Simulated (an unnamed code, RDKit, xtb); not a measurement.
# C4H5F3S2: which of the isomers drawn lies lowest?, part 2 of 2

A sample of isomers of C4H5F3S2 is drawn. Aim: find which of them has the lowest free energy at 298.15 K, then its properties. The sample is small against all isomers, and the most stable one of this formula need not be in it.

xtb, the unnamed code and PySCF; isolated molecules. The steps go on from the part before.

## Step 10: c305a at MP2/def2-TZVPP

Contents of input.yaml:

```yaml
crystal:
  periodic: [false, false, false]
  atoms:
    - {symbol: C, position_ang: [1.416927, -1.033861, -0.667586]}
    - {symbol: C, position_ang: [1.321714, -2.300498, 0.180833]}
    - {symbol: C, position_ang: [-1.091832, -3.275866, 1.046200]}
    - {symbol: C, position_ang: [-0.751621, -2.001668, 1.797913]}
    - {symbol: F, position_ang: [2.475102, -0.298248, -0.295650]}
    - {symbol: F, position_ang: [1.578883, -1.347372, -1.963129]}
    - {symbol: F, position_ang: [0.326163, -0.261803, -0.565972]}
    - {symbol: S, position_ang: [-0.025612, -3.391226, -0.440623]}
    - {symbol: S, position_ang: [1.066121, -1.933821, 1.940217]}
    - {symbol: H, position_ang: [2.289332, -2.819715, 0.084074]}
    - {symbol: H, position_ang: [-0.927107, -4.162691, 1.677685]}
    - {symbol: H, position_ang: [-2.137817, -3.270544, 0.698225]}
    - {symbol: H, position_ang: [-1.120854, -1.107689, 1.273262]}
    - {symbol: H, position_ang: [-1.156312, -2.012366, 2.822746]}
basis:
  gaussian:
    orbitals: def2-TZVPP
correlation:
  method: mp2
  frozen_orbitals: {H: 0, S: 5, F: 1, C: 1}
```

Run with:

```sh
$ dft run input.yaml --threads 4 --pin off --max-ram 7830MiB --events-out events.jsonl --progress --plain --runs-dir runs
```

What it wrote:

```text
Warning: RAYON_NUM_THREADS=4 ignored (pool sized by the plan → 4); use --threads N
Functional definition: HF
  name "HF"
  exchange = exact_x
  correlation = 0
2290 factors; integrals over basis functions are off by at most 1.1e-3 eV
mean field evaluation 1: about -33953.7198 eV, gradient 4.7e1 eV
mean field evaluation 2: about -33954.2291 eV, gradient 4.8e1 eV
mean field evaluation 4: about -33959.1779 eV, gradient 5.5e0 eV
mean field evaluation 8: about -33959.2929 eV, gradient 4.5e-1 eV
mean field evaluation 16: about -33959.2939 eV, gradient 2.0e-6 eV
mean field -33959.29386277 eV, -1247.9810310207 hartree, gradient 2.0e-6 eV, S^2 0.000000; 0 other end points of the search recorded, 0 dependent functions left out
17 core orbitals not correlated: weight in the atoms' cores, before any rotation towards them, 1.000 or more for the frozen orbitals, at most 0.000 for the correlated occupied ones
reference -33959.29386277 eV, -1247.9810310207 hartree; 27, 27 occupied and 327, 327 virtual orbitals, 2290 factors
second order -47.66954969 eV of doubles, -0.00000000 eV of singles
Total energy: -34006.96341247 eV, -1249.7328546604 hartree
```

Wall time 14 s (4 threads of Arm Neoverse V1, shared host); peak memory 1.6 GiB.

## Step 11: c813b at CCSD(T)/def2-SVP

Contents of input.yaml:

```yaml
crystal:
  periodic: [false, false, false]
  atoms:
    - {symbol: C, position_ang: [-1.014952, 0.245288, 0.767746]}
    - {symbol: C, position_ang: [-0.526832, -0.973416, -0.006877]}
    - {symbol: C, position_ang: [0.673473, -1.674715, 0.620728]}
    - {symbol: C, position_ang: [1.563012, 0.042500, -1.327603]}
    - {symbol: F, position_ang: [-1.261891, -0.087831, 2.051462]}
    - {symbol: F, position_ang: [-0.128694, 1.250358, 0.779623]}
    - {symbol: F, position_ang: [-2.156912, 0.713002, 0.248552]}
    - {symbol: S, position_ang: [2.219964, -0.809671, 0.162061]}
    - {symbol: S, position_ang: [-0.098341, -0.581332, -1.732716]}
    - {symbol: H, position_ang: [-1.387385, -1.662838, -0.046667]}
    - {symbol: H, position_ang: [0.597285, -1.682836, 1.719871]}
    - {symbol: H, position_ang: [0.708650, -2.714213, 0.262054]}
    - {symbol: H, position_ang: [2.208491, -0.166961, -2.194451]}
    - {symbol: H, position_ang: [1.538331, 1.125608, -1.137357]}
basis:
  gaussian:
    orbitals: def2-SVP
correlation:
  method: ccsd_t
  frozen_orbitals: {H: 0, S: 5, F: 1, C: 1}
```

Run with:

```sh
$ dft run input.yaml --threads 4 --pin off --max-ram 7830MiB --events-out events.jsonl --progress --plain --runs-dir runs
```

What it wrote (excerpt; [...] marks lines left out):

```text
Warning: RAYON_NUM_THREADS=4 ignored (pool sized by the plan → 4); use --threads N
[... 2 set-up lines as earlier in the session ...]
[...]
1551 factors; integrals over basis functions are off by at most 1.2e-3 eV
[...]
mean field -33936.78225533 eV, -1247.1537447062 hartree, gradient 1.8e-6 eV, S^2 0.000000; 0 other end points of the search recorded, 0 dependent functions left out
17 core orbitals not correlated: weight in the atoms' cores, before any rotation towards them, 1.000 or more for the frozen orbitals, at most 0.000 for the correlated occupied ones
reference -33936.78225533 eV, -1247.1537447062 hartree; 27, 27 occupied and 115, 115 virtual orbitals, 1551 factors
second order -36.84476180 eV of doubles, -0.00000000 eV of singles
cycle   1  -37.41359364 eV  change   -5.7e-1 eV  update   1.3e-1
[...]
cycle   9  -38.47200358 eV  change   -7.8e-6 eV  update   2.2e-5
perturbative correction -1.10786706 eV, -0.0407133637 hartree
Total energy: -33976.36212597 eV, -1248.6082781241 hartree
```

It took 64 s on 4 threads of Arm Neoverse V1, shared host; peak memory 1.7 GiB.

For c572d the log finds that unrestricted Hartree-Fock orbitals lie lower, a sign to watch the closed-shell reference there.

## Step 12: Putting it together

Energies in kcal/mol from c305a; G adds the thermal terms to the CCSD(T)/def2-SVP + MP2/def2-TZVPP - MP2/def2-SVP energy. The columns left of the relaxed level are at the tight-binding geometries.

| label | SMILES | spin | GFN2-xTB | HF/STO-3G | r2SCAN-D4/def2-SVP | r2SCAN-D4/def2-SVP, relaxed | HF/def2-SVP | MP2/def2-SVP | CCSD(T)/def2-SVP + MP2/def2-TZVPP - MP2/def2-SVP | G | share at equilibrium | T1 |
| --- | --- | --- | --- | --- | --- | --- | --- | --- | --- | --- | --- | --- |
| c305a | FC(F)(F)C1SCCS1 | singlet | 0.0 | 0.0 | 0.0 | 0.0 | 0.0 | 0.0 | 0.0 | 0.0 | 83.9 % | 0.011 |
| c813b | FC(F)(F)[C@@H]1CSCS1 | singlet | 0.7 | 0.8 | 1.7 | 1.1 | 1.1 | 1.4 | 1.1 | 1.0 | 16.1 % | 0.011 |
| c572d | C=CSSCC(F)(F)F | singlet | 8.4 | 44.8 | 17.8 | 16.5 | 14.6 | 21.5 | 14.5 | 11.5 | < 0.1 % | 0.012 |

Lowest found: c305a, `FC(F)(F)C1SCCS1`, a singlet. Bond lengths: C1–C2 1.527 Å, C3–C4 1.518 Å, C1–F5 1.341 Å, C1–F6 1.343 Å, C1–F7 1.340 Å, C2–S8 1.842 Å, C3–S8 1.833 Å, C2–S9 1.815 Å, C4–S9 1.825 Å, C2–H10 1.102 Å, C3–H11 1.101 Å, C3–H12 1.102 Å, C4–H13 1.100 Å, C4–H14 1.102 Å. Some angles: C1–C2–S8 110.4°, C1–C2–S9 112.3°, S8–C2–S9 110.1°, C2–C1–F5 110.5°, C2–C1–F6 110.5°, C2–C1–F7 112.6°, F5–C1–F6 107.5°, F5–C1–F7 107.8°, F6–C1–F7 107.8°, C3–C4–S9 107.0°.

```xyz
14

C     1.4169   -1.0339   -0.6676
C     1.3217   -2.3005    0.1808
C    -1.0918   -3.2759    1.0462
C    -0.7516   -2.0017    1.7979
F     2.4751   -0.2982   -0.2957
F     1.5789   -1.3474   -1.9631
F     0.3262   -0.2618   -0.5660
S    -0.0256   -3.3912   -0.4406
S     1.0661   -1.9338    1.9402
H     2.2893   -2.8197    0.0841
H    -0.9271   -4.1627    1.6777
H    -2.1378   -3.2705    0.6982
H    -1.1209   -1.1077    1.2733
H    -1.1563   -2.0124    2.8227
```

## Step 13: Outcome

What follows sums up all 2 parts.

| quantity | value |
| --- | --- |
| lowest structure found | FC(F)(F)C1SCCS1, singlet |
| next finalist | FC(F)(F)[C@@H]1CSCS1, singlet, 1.0 kcal/mol higher in G |
| share at equilibrium, among the finalists | 83.9 % |
| funnel | 14 starts, 14 minima at GFN2-xTB, 11 screening runs, 5 relaxed, 3 ranked |

The search ends on `FC(F)(F)C1SCCS1`. Its margin of 1.0 kcal/mol is inside the likely error of CCSD(T)/def2-SVP + MP2/def2-TZVPP - MP2/def2-SVP with harmonic terms (about 1.5 kcal/mol), so the order of the first two is not settled. HF/STO-3G, r2SCAN-D4/def2-SVP, r2SCAN-D4/def2-SVP, relaxed, HF/def2-SVP and MP2/def2-SVP already put its bonding pattern lowest among the structures in one piece; GFN2-xTB favours the singlet FC(F)(F)[C@@H]1CSCS1 (c813a, not a finalist). 5 minima inside the window were never screened. The search is not exhaustive (a finite list of starts, one conformer a finalist), so a lower isomer can't be ruled out. Only 5 drawn patterns were tried, so whole families of isomers are missing, and the result ranks this sample alone. The lowest isomer need not be the one that is made and kept in a bottle, which depends on barriers.
